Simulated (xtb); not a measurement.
# GFN2-xTB run of C3H6ClSi− (SMILES Cl[SiH-]C1CC1)

We compute a structure relaxation of C3H6ClSi−. 

Program for the calculation: xtb 6.7.1.

1 further run of the same task is left out (set aside as unsound or not needed).

## (1) The structure to begin with

C3H6ClSi− has 11 atoms, charge -1, and is taken as a singlet. As SMILES, `Cl[SiH-]C1CC1`. All atoms were displaced at random from a relaxed shape. The run starts from this shape.

Bond lengths: Cl1–Si2 2.354 Å, Si2–C3 2.058 Å, C3–C4 1.364 Å, C3–C5 1.573 Å, C4–C5 1.495 Å, Si2–H6 1.430 Å, C3–H7 1.001 Å, C4–H8 1.089 Å, C4–H9 1.091 Å, C5–H10 1.065 Å, C5–H11 1.090 Å. Some angles: Cl1–Si2–C3 92.2°, Si2–C3–C4 116.3°, Si2–C3–C5 110.3°, C4–C3–C5 60.7°, C3–C4–C5 66.6°, C3–C5–C4 52.7°, Cl1–Si2–H6 90.9°, C3–Si2–H6 94.0°, Si2–C3–H7 122.6°, C4–C3–H7 115.8°.

## (2) A structure relaxation at GFN2-xTB

detailed.inp

```
$opt
   engine=rf
$end
```

start.xyz

```xyz
11
C3H6ClSi
Cl    -2.44021     1.41228     1.91013
Si    -0.84097     1.71254     0.20859
C     -0.19802    -0.23648     0.35750
C     -0.22655    -0.97135    -0.79082
C      1.13040    -0.43724    -0.46075
H      0.11017     2.20402     1.15728
H     -0.25352    -0.75862     1.20925
H     -0.26162    -2.06023    -0.79870
H     -0.51133    -0.58082    -1.76920
H      1.47891     0.43130    -0.96927
H      1.92479    -1.04786    -0.03045
```

Command:

```bash
$ xtb start.xyz --input detailed.inp --gfn 2 --chrg -1 -o normal > start.out
```

The log of the run:

```text
* xtb version 6.7.1
[...]
          :  # basis functions                  38          :
[...]
          :  # electrons                        30          :
[...]
          :  Hamiltonian                  GFN2-xTB          :
[...]
          :  net charge                         -1          :
          :  unpaired electrons                  0          :
[...]
   *** convergence criteria satisfied after 15 iterations ***
[...]
   *** GEOMETRY OPTIMIZATION CONVERGED AFTER 8 ITERATIONS ***
[...]
   *** convergence criteria satisfied after 3 iterations ***
[...]
         ::                     SUMMARY                     ::
         :::::::::::::::::::::::::::::::::::::::::::::::::::::
         :: total energy             -15.927997776512 Eh    ::
         :: gradient norm              0.000325312557 Eh/a0 ::
         :: HOMO-LUMO gap              3.462107611605 eV    ::
         ::.................................................::
         :: SCC energy               -16.083941136592 Eh    ::
         :: -> isotropic ES            0.122308382168 Eh    ::
         :: -> anisotropic ES         -0.007442881684 Eh    ::
         :: -> anisotropic XC         -0.006871564053 Eh    ::
         :: -> dispersion             -0.008656280985 Eh    ::
         :: repulsion energy           0.155943360080 Eh    ::
         :: add. restraining           0.000000000000 Eh    ::
         :: total charge              -1.000000000000 e     ::
         :::::::::::::::::::::::::::::::::::::::::::::::::::::
[...]
        15        2.0000           -0.1218376              -3.3154 (HOMO)
        16                          0.0053925               0.1467 (LUMO)
[...]
     #   Z          covCN         q      C6AA      α(0)
     1  17 Cl       0.769    -0.688   122.635    16.940
     2  14 Si       2.568     0.225   188.021    30.085
     3   6 C        3.753    -0.110    22.666     6.789
     4   6 C        3.812    -0.062    21.681     6.628
     5   6 C        3.816    -0.058    21.603     6.615
     6   1 H        0.906    -0.184     9.711     4.875
     7   1 H        0.924    -0.030     3.640     2.983
     8   1 H        0.925    -0.025     3.526     2.936
     9   1 H        0.925    -0.013     3.292     2.837
    10   1 H        0.925    -0.029     3.605     2.969
    11   1 H        0.925    -0.026     3.561     2.951
[...]
molecular dipole:
                 x           y           z       tot (Debye)
 q only:        2.549      -1.574      -2.615
   full:        3.091      -2.506      -1.825      11.126
molecular quadrupole (traceless):
[...]
          | TOTAL ENERGY              -15.927997776512 Eh   |
          | GRADIENT NORM               0.000325312557 Eh/α |
          | HOMO-LUMO GAP               3.462107611605 eV   |
           -------------------------------------------------
[...]
```

Standard error:

```text
normal termination of xtb
```

It also wrote xtbopt.xyz:

```text
11
 energy: -15.927997776512 gnorm: 0.000325312557 xtb: 6.7.1
Cl          -2.43528024631985        1.42182746653982        1.88999427862248
Si          -0.85781303725214        1.59660611894138        0.25272863135270
C           -0.15498529421555       -0.17095801407673        0.34578307440116
C           -0.16226099938384       -1.00479320506085       -0.89737302395217
C            1.11690381387848       -0.39958913557360       -0.41055556007909
H            0.13380152930897        2.25611204463954        1.16498469125589
H           -0.25176541738695       -0.73754855971595        1.27310224561497
H           -0.27338233768889       -2.08240892117618       -0.82585370529691
H           -0.60955576959952       -0.58655116265253       -1.79040000093069
H            1.52628350676953        0.43551239049319       -0.96710748500312
H            1.88010425188975       -1.06066902235809       -0.01174314598520
```

Wall time 0.15 s (1 thread of Intel Xeon at 2.70GHz, shared host).

Step by step:

| step | energy from the first frame kept (eV) |
| --- | --- |
| 0 | 0.0000 |
| 1 | -0.7190 |
| 2 | -0.8527 |
| 3 | -0.8641 |
| 4 | -0.8661 |
| 5 | -0.8676 |
| 6 | -0.8677 |
| 7 | -0.8678 |

After the run. Bond lengths: Cl1–Si2 2.280 Å, Si2–C3 1.904 Å, C3–C4 1.497 Å, C3–C5 1.497 Å, C4–C5 1.497 Å, Si2–H6 1.500 Å, C3–H7 1.091 Å, C4–H8 1.086 Å, C4–H9 1.083 Å, C5–H10 1.084 Å, C5–H11 1.086 Å. Some angles: Cl1–Si2–C3 98.6°, Si2–C3–C4 118.3°, Si2–C3–C5 115.5°, C4–C3–C5 60.0°, C3–C4–C5 60.0°, C3–C5–C4 60.0°, Cl1–Si2–H6 93.1°, C3–Si2–H6 97.7°, Si2–C3–H7 119.4°, C4–C3–H7 114.6°.

## (3) Summary of results

At GFN2-xTB:

```
                      quantity          value
       total energy at the end   -15.92800 Eh
                   HOMO energy       -3.32 eV
                   LUMO energy        0.15 eV
                 HOMO–LUMO gap        3.46 eV
             dispersion energy  -22.73 kJ/mol
mean polarisability (D4 model)     86.6 bohr³
```

What this shows: At the final geometry: Bond lengths: Cl1–Si2 2.280 Å, Si2–C3 1.904 Å, C3–C4 1.497 Å, C3–C5 1.497 Å, C4–C5 1.497 Å, Si2–H6 1.500 Å, C3–H7 1.091 Å, C4–H8 1.086 Å, C4–H9 1.083 Å, C5–H10 1.084 Å, C5–H11 1.086 Å. Some angles: Cl1–Si2–C3 98.6°, Si2–C3–C4 118.3°, Si2–C3–C5 115.5°, C4–C3–C5 60.0°, C3–C4–C5 60.0°, C3–C5–C4 60.0°, Cl1–Si2–H6 93.1°, C3–Si2–H6 97.7°, Si2–C3–H7 119.4°, C4–C3–H7 114.6°. The optimisation took 8 steps and changed the energy by -0.868 eV. Mulliken charges run from -0.69 on Cl1 to +0.23 on Si2.
